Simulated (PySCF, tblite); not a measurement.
# C₃H₉GeNSi: geometry, infrared bands and NMR shifts

What infrared bands and NMR shifts should C₃H₉GeNSi (`CC#C[SiH2][NH][GeH3]`) show?

Programs: tblite 0.8.0 and PySCF 2.14.0, with density-fitted response routines of our own. Each step states its level of theory. These are calculated values for one molecule in the gas phase, unless marked as measured. Atoms are numbered from 0 throughout.

## Step 1: Starting geometry

15 atoms, charge 0, multiplicity 1; geometry from: force field or distance geometry start.

Bonds of the start (Å): C0–C1 1.48, C1–C2 1.19, C2–Si3 1.84, Si3–N4 1.80, N4–Ge5 1.86, C0–H6 1.12, C0–H7 1.12, C0–H8 1.13, Si3–H9 1.46, Si3–H10 1.49, N4–H11 1.02, Ge5–H12 1.56, Ge5–H13 1.56, Ge5–H14 1.55.

## Step 2: Geometry optimisation with GFN2-xTB

What the job is given:

```
{"job": {"kind": "relax", "xc": "GFN2-xTB", "basis": "xTB"}, "charge": 0, "multiplicity": 1}
C      3.716800     0.091500    -0.168100
C      2.277000    -0.026200    -0.501100
C      1.118100    -0.157800    -0.755700
Si    -0.664700    -0.358300    -1.169200
N     -1.627300    -0.693500     0.309300
Ge    -3.176600     0.339500     0.399000
H      3.786900     0.647400     0.799000
H      4.245200     0.644000    -0.992700
H      4.200300    -0.909400     0.014600
H     -1.075700     0.877000    -1.827700
H     -0.884800    -1.525000    -2.076600
H     -1.072200    -0.716300     1.162800
H     -4.258900    -0.483500     1.165800
H     -3.635100     0.618600    -1.068700
H     -2.953300     1.660000     1.181900
```

Command:

```
> OMP_NUM_THREADS=1 python probes_run.py task.json out
```

This one command runs all jobs of the session in turn.

Log:

```text
step      E/eV     max force
  0    -477.04108    2.441
  1    -477.08397    3.921
  2    -477.21178    0.820
  3    -477.24826    0.593
  4    -477.28005    0.771
  5    -477.29345    0.316
  6    -477.29970    0.201
  7    -477.30524    0.307
  8    -477.31062    0.319
  9    -477.31782    0.202
 10    -477.32557    0.236
 11    -477.33226    0.188
 12    -477.33748    0.228
 13    -477.34284    0.211
 14    -477.34926    0.292
 15    -477.35552    0.251
 16    -477.35993    0.190
 17    -477.36265    0.150
 18    -477.36516    0.197
 19    -477.36778    0.253
 20    -477.37062    0.204
 21    -477.37266    0.108
 22    -477.37405    0.078
 23    -477.37463    0.094
 24    -477.37562    0.072
 25    -477.37610    0.088
 26    -477.37681    0.086
 27    -477.37756    0.100
 28    -477.37837    0.102
 29    -477.37892    0.062
 30    -477.37934    0.064
 31    -477.37977    0.071
 32    -477.38023    0.063
 33    -477.38058    0.044
 34    -477.38078    0.033
 35    -477.38094    0.042
 36    -477.38115    0.048
 37    -477.38140    0.046
 38    -477.38160    0.034
 39    -477.38175    0.036
 40    -477.38190    0.042
 41    -477.38207    0.048
 42    -477.38225    0.032
 43    -477.38241    0.029
 44    -477.38256    0.030
 45    -477.38278    0.058
 46    -477.38308    0.068
 47    -477.38337    0.049
 48    -477.38358    0.035
 49    -477.38372    0.030
 50    -477.38387    0.036
 51    -477.38403    0.034
 52    -477.38417    0.028
 53    -477.38425    0.021
 54    -477.38432    0.023
 55    -477.38438    0.023
 56    -477.38442    0.017
 57    -477.38445    0.012
 58    -477.38447    0.015
 59    -477.38451    0.025
 60    -477.38460    0.044
 61    -477.38473    0.055
 62    -477.38485    0.041
 63    -477.38492    0.020
 64    -477.38496    0.019
 65    -477.38501    0.029
 66    -477.38511    0.050
 67    -477.38527    0.062
 68    -477.38545    0.049
 69    -477.38557    0.027
 70    -477.38565    0.023
 71    -477.38572    0.035
 72    -477.38585    0.050
 73    -477.38602    0.050
 74    -477.38619    0.034
 75    -477.38633    0.036
 76    -477.38645    0.027
 77    -477.38655    0.032
 78    -477.38662    0.021
 79    -477.38667    0.015
 80    -477.38670    0.013
 81    -477.38673    0.019
 82    -477.38677    0.023
 83    -477.38684    0.018
 84    -477.38689    0.015
 85    -477.38693    0.017
 86    -477.38696    0.016
 87    -477.38699    0.013
 88    -477.38704    0.012
 89    -477.38707    0.013
 90    -477.38710    0.015
 91    -477.38713    0.015
 92    -477.38719    0.019
 93    -477.38731    0.027
 94    -477.38749    0.029
 95    -477.38766    0.024
 96    -477.38775    0.023
 97    -477.38780    0.021
 98    -477.38783    0.022
 99    -477.38791    0.023
100    -477.38807    0.032
101    -477.38826    0.020
102    -477.38839    0.045
103    -477.38848    0.037
104    -477.38859    0.035
105    -477.38873    0.047
106    -477.38887    0.037
107    -477.38920    0.075
108    -477.38973    0.092
109    -477.39028    0.101
110    -477.39153    0.134
111    -477.39299    0.114
112    -477.38255    0.347
113    -477.39400    0.063
114    -477.39434    0.109
115    -477.39479    0.061
116    -477.39516    0.063
117    -477.39550    0.046
118    -477.39625    0.141
119    -477.39702    0.137
120    -477.39844    0.141
121    -477.38812    0.513
122    -477.39929    0.060
123    -477.39972    0.134
124    -477.40115    0.059
125    -477.40109    0.215
126    -477.40213    0.047
127    -477.40238    0.052
128    -477.40277    0.050
129    -477.40301    0.047
130    -477.40344    0.056
131    -477.40382    0.044
132    -477.40403    0.035
133    -477.40419    0.026
134    -477.40433    0.019
135    -477.40440    0.017
136    -477.40445    0.014
137    -477.40448    0.011
138    -477.40451    0.010
139    -477.40453    0.012
140    -477.40456    0.013
141    -477.40460    0.015
142    -477.40465    0.016
143    -477.40471    0.017
144    -477.40478    0.017
145    -477.40486    0.020
146    -477.40495    0.031
147    -477.40503    0.034
148    -477.40512    0.036
149    -477.40521    0.032
150    -477.40531    0.036
151    -477.40543    0.030
152    -477.40560    0.025
153    -477.40578    0.031
154    -477.40608    0.046
155    -477.40640    0.051
156    -477.40674    0.044
157    -477.40707    0.042
158    -477.40743    0.063
159    -477.40599    0.178
160    -477.40786    0.049
161    -477.40810    0.062
162    -477.40723    0.142
163    -477.40870    0.042
164    -477.40896    0.045
165    -477.40731    0.194
166    -477.40953    0.039
167    -477.40985    0.042
168    -477.40896    0.177
169    -477.41070    0.038
170    -477.41106    0.034
171    -477.41144    0.080
172    -477.41191    0.045
173    -477.41212    0.028
174    -477.41247    0.132
175    -477.41281    0.061
176    -477.41305    0.050
177    -477.41385    0.138
178    -477.41434    0.097
179    -477.41457    0.070
180    -477.41501    0.046
181    -477.41530    0.035
182    -477.41567    0.048
183    -477.41582    0.036
184    -477.41592    0.018
185    -477.41598    0.022
186    -477.41602    0.016
187    -477.41605    0.014
188    -477.41608    0.015
189    -477.41611    0.011
190    -477.41613    0.012
191    -477.41616    0.011
192    -477.41620    0.015
193    -477.41624    0.016
194    -477.41628    0.022
195    -477.41632    0.025
196    -477.41636    0.020
197    -477.41640    0.022
198    -477.41643    0.019
199    -477.41645    0.013
200    -477.41646    0.014
201    -477.41647    0.011
202    -477.41647    0.008
```

Along the way: (not every step is listed)

```
step  energy from step 0 (eV)  largest force (eV/Å)
   0                   0.0000                2.4406
   1                  -0.0429                3.9213
   2                  -0.1707                0.8205
   3                  -0.2072                0.5931
   4                  -0.2390                0.7712
   5                  -0.2524                0.3158
   6                  -0.2586                0.2013
   7                  -0.2642                0.3068
   8                  -0.2695                0.3190
  26                  -0.3357                0.0855
  44                  -0.3415                0.0304
  62                  -0.3438                0.0410
  80                  -0.3456                0.0132
  98                  -0.3467                0.0220
 116                  -0.3541                0.0630
 134                  -0.3632                0.0190
 152                  -0.3645                0.0248
 170                  -0.3700                0.0344
 188                  -0.3750                0.0154
 197                  -0.3753                0.0218
 198                  -0.3753                0.0193
 199                  -0.3754                0.0135
 200                  -0.3754                0.0136
 201                  -0.3754                0.0107
 202                  -0.3754                0.0083
```

Distances of close pairs at the start and the end, largest changes first:

```
   bond  before (Å)  after (Å)  change (Å)
Ge5–H12       1.561      1.497      -0.064
 N4–Ge5       1.864      1.806      -0.058
Ge5–H14       1.551      1.494      -0.057
Ge5–H13       1.563      1.506      -0.057
 Si3–N4       1.796      1.740      -0.056
  C0–H8       1.126      1.090      -0.036
  C0–C1       1.482      1.447      -0.036
  C0–H7       1.124      1.090      -0.035
```

The end geometry stands in the next job.

## Step 3: Vibrational analysis with GFN2-xTB

What the job is given:

```
{"job": {"kind": "ir", "xc": "GFN2-xTB", "basis": "xTB"}, "charge": 0, "multiplicity": 1}
C      3.733402    -0.160529    -0.080977
C      2.338579    -0.063065    -0.451901
C      1.175222     0.016140    -0.754994
Si    -0.597354     0.146204    -1.251512
N     -1.490079    -0.012817     0.233342
Ge    -3.282137     0.124873     0.414201
H      3.900120     0.328457     0.878857
H      4.353129     0.322687    -0.836226
H      4.026317    -1.207418    -0.000013
H     -0.919865     1.465455    -1.805452
H     -0.908503    -0.920469    -2.220781
H     -1.026457    -0.556011     0.944845
H     -3.585796     0.079260     1.879189
H     -4.023077    -0.982612    -0.288114
H     -3.697915     1.427835    -0.188030
```

Log:

```text
mode    cm-1     km/mol
  1      16.1      0.02
  2      34.3      0.35
  3      53.2      0.31
  4      99.9      0.15
  5     140.7      0.41
  6     146.3      5.22
  7     212.7      9.68
  8     308.4     66.86
  9     313.3     13.50
 10     324.3     11.25
 11     495.2     98.57
 12     520.5     34.26
 13     536.0     72.12
 14     560.3     32.32
 15     580.7     74.99
 16     631.0    141.95
 17     728.4    554.31
 18     767.7    440.25
 19     796.1    218.66
 20     815.7    215.82
 21     853.3    153.52
 22     903.5    176.02
 23    1016.4      5.30
 24    1016.8      5.47
 25    1104.6      2.53
 26    1148.9    227.86
 27    1383.3      1.65
 28    1451.9      6.05
 29    1452.3      6.38
 30    1926.5    272.95
 31    2008.2    396.73
 32    2060.4    440.25
 33    2133.5    443.47
 34    2205.9    316.43
 35    2329.5    237.38
 36    3000.2     20.91
 37    3001.4     20.24
 38    3008.4     28.45
 39    3448.1      2.27
```

The strongest bands and the atoms that carry them (share of the mass-weighted mode):

```
cm⁻¹  km/mol                         atoms
 728   554.3   H10 42 %, H9 36 %, Si3 14 %
 768   440.2  H14 33 %, H12 28 %, H13 18 %
1926   272.9            H13 81 %, H12 12 %
2008   396.7  H12 52 %, H14 29 %, H13 17 %
2060   440.2            H14 63 %, H12 35 %
2134   443.5                      H10 94 %
2206   316.4                       H9 94 %
2330   237.4              C1 53 %, C2 46 %
```

## Step 4: Nuclear shieldings: PBE0/pcSseg-1

Settings changed since step 3:

```diff
@@ -1,2 +1,2 @@
-{"job": {"kind": "ir", "xc": "GFN2-xTB", "basis": "xTB"}, "charge": 0, "multiplicity": 1}
+{"job": {"kind": "nmr", "xc": "PBE0", "basis": "pcSseg-1"}, "charge": 0, "multiplicity": 1}
 C      3.733402    -0.160529    -0.080977
```

Level: GIAO PBE0/pcSseg-1 NMR shielding, non-relativistic, gas phase.

Log:

```text
coarse grid: 56736 points
cycle   1  E = -2539.9995255516  dE = -1.595e-01  |g| = 9.890e-01  |ddm| = 3.828e+00
cycle   2  E = -2539.9176037345  dE =  8.192e-02  |g| = 1.119e+00  |ddm| = 1.395e+00
cycle   3  E = -2540.0900811418  dE = -1.725e-01  |g| = 2.346e-01  |ddm| = 9.559e-01
cycle   4  E = -2540.1014128138  dE = -1.133e-02  |g| = 9.243e-02  |ddm| = 2.368e-01
cycle   5  E = -2540.1030096169  dE = -1.597e-03  |g| = 3.605e-02  |ddm| = 7.773e-02
cycle   6  E = -2540.1033089753  dE = -2.994e-04  |g| = 5.185e-03  |ddm| = 2.978e-02
cycle   7  E = -2540.1033141062  dE = -5.131e-06  |g| = 1.108e-03  |ddm| = 5.513e-03
final grid: 117928 points
cycle   8  E = -2540.1033052850  dE = -3.797e-08  |g| = 1.167e-03  |ddm| = 2.969e-03
cycle   9  E = -2540.1033049583  dE =  3.267e-07  |g| = 1.671e-03  |ddm| = 2.215e-03
cycle  10  E = -2540.1033055270  dE = -5.686e-07  |g| = 4.783e-04  |ddm| = 1.358e-03
cycle  11  E = -2540.1033055814  dE = -5.445e-08  |g| = 4.839e-05  |ddm| = 3.463e-04
cycle  12  E = -2540.1033055818  dE = -4.002e-10  |g| = 8.303e-06  |ddm| = 4.336e-05
converged SCF energy = -2540.1033055818

GIAO shielding tensors (ppm)
atom      isotropic    diamagn.    paramagn.     s11        s22        s33       span
  0 C      180.973     251.741     -70.768    172.451    172.954    197.515     25.064
  1 C       74.877     275.371    -200.494    -23.105    -16.278    264.014    287.119
  2 C      102.395     257.939    -155.545     11.449     25.035    270.700    259.250
  3 Si     404.639     882.678    -478.039    363.675    390.878    459.364     95.688
  4 N      274.260     329.685     -55.425    239.902    273.261    309.617     69.715
  5 Ge    1480.081    2753.719   -1273.638   1342.028   1432.379   1665.836    323.808
  6 H       29.623      30.093      -0.469     24.584     28.103     36.183     11.599
  7 H       29.626      25.935       3.691     24.623     27.793     36.464     11.841
  8 H       29.653      28.334       1.319     24.665     27.981     36.315     11.650
  9 H       26.753      30.590      -3.838     23.126     25.572     31.560      8.434
 10 H       26.588      30.170      -3.582     22.647     25.233     31.884      9.237
 11 H       32.425      36.855      -4.430     21.486     30.943     44.846     23.360
 12 H       27.337      28.024      -0.687     20.457     22.808     38.746     18.289
 13 H       27.147      27.678      -0.531     19.936     22.558     38.947     19.011
 14 H       27.408      28.285      -0.877     20.576     23.126     38.522     17.946
```

Run time: 19 s. Hardware: 1 thread of Arm Neoverse V2, shared host; peak memory 0.77 GiB.

The references, computed at this level on geometries of the same kind, shield at (ppm): ¹H TMS 31.72, ¹³C TMS 186.9, ²⁹Si TMS 349.2, ¹⁵N NH3 267.7, ⁷³Ge GeMe4 1331. Their shielding less the atom's gives the shift. The references are single molecules in the gas phase, so shifts against H2O, NH3, PH3, H3PO4 or CFCl3 are not on the usual liquid scales and can be off by tens of ppm. Atoms listed in one row are averaged.

```
        atoms                              environment  σ (ppm)  δ (ppm)
           C1                            alkyne carbon     74.9    112.0
           C2                            alkyne carbon    102.4     84.5
           C0                propargylic methyl carbon    181.0      6.0
      H9, H10     hydrogen on a silicon bonded to C, N    26.67     5.05
H12, H13, H14      hydrogen on a germanium bonded to N    27.30     4.42
   H6, H7, H8  hydrogen on a propargylic methyl carbon    29.63     2.08
          H11  hydrogen on a nitrogen bonded to Ge, Si    32.42    -0.71
          Si3              silicon bonded to C, N, 2 H    404.6    -55.5
           N4             nitrogen bonded to Ge, Si, H    274.3     -6.5
          Ge5               germanium bonded to N, 3 H     1480     -149
```

Charges from the same density, by scheme (e):

```
atoms  Mulliken    IAO  Hirshfeld  ESP fit
   C0     -0.16  -0.44      -0.09    -0.57
   C1     -0.10   0.01      -0.03     0.34
   C2     -0.46  -0.39      -0.19    -0.63
  Si3      0.79   0.91       0.37     0.79
   N4     -0.88  -0.91      -0.34    -0.75
  Ge5      0.44   0.63       0.35     0.38
```

Mayer bond orders: C0–C1 1.17, C1–C2 2.51, C2–Si3 1.01, Si3–N4 0.98, N4–Ge5 0.88.

## Step 5: What came out

| quantity | value |
| --- | --- |
| strongest single infrared mode (GFN2-xTB) | 728 cm⁻¹, 554 km/mol |
| zero-point energy (GFN2-xTB) | 62.2 kcal/mol |
| ¹³C shifts against TMS (PBE0/pcSseg-1) | 112.0, 84.5, 6.0 ppm |
| ¹H shifts against TMS (PBE0/pcSseg-1, means over atoms taken as alike) | 5.05, 4.42, 2.08, -0.71 ppm |
| ²⁹Si shifts against TMS (PBE0/pcSseg-1) | -55.5 ppm |
| ¹⁵N shifts against NH3 (PBE0/pcSseg-1) | -6.5 ppm |
| ⁷³Ge shifts against GeMe4 (PBE0/pcSseg-1) | -149 ppm |

Relaxing lowered the energy by 0.375 eV in 202 steps; the close pair that moved most is Ge5–H12, from 1.561 to 1.497 Å. All 39 modes are real, so the xTB geometry is a minimum. The strongest single mode, at 728 cm⁻¹, moves mainly H10 and H9. Unscaled tight-binding wavenumbers are off by several per cent, some by more. Its intensities can rank the bands wrongly. At PBE0/pcSseg-1: The largest span, 324 ppm, is at Ge5, where the paramagnetic term is -1274 ppm. Spin-orbit coupling is left out, which matters for shieldings and couplings at and beside the heavy atoms.
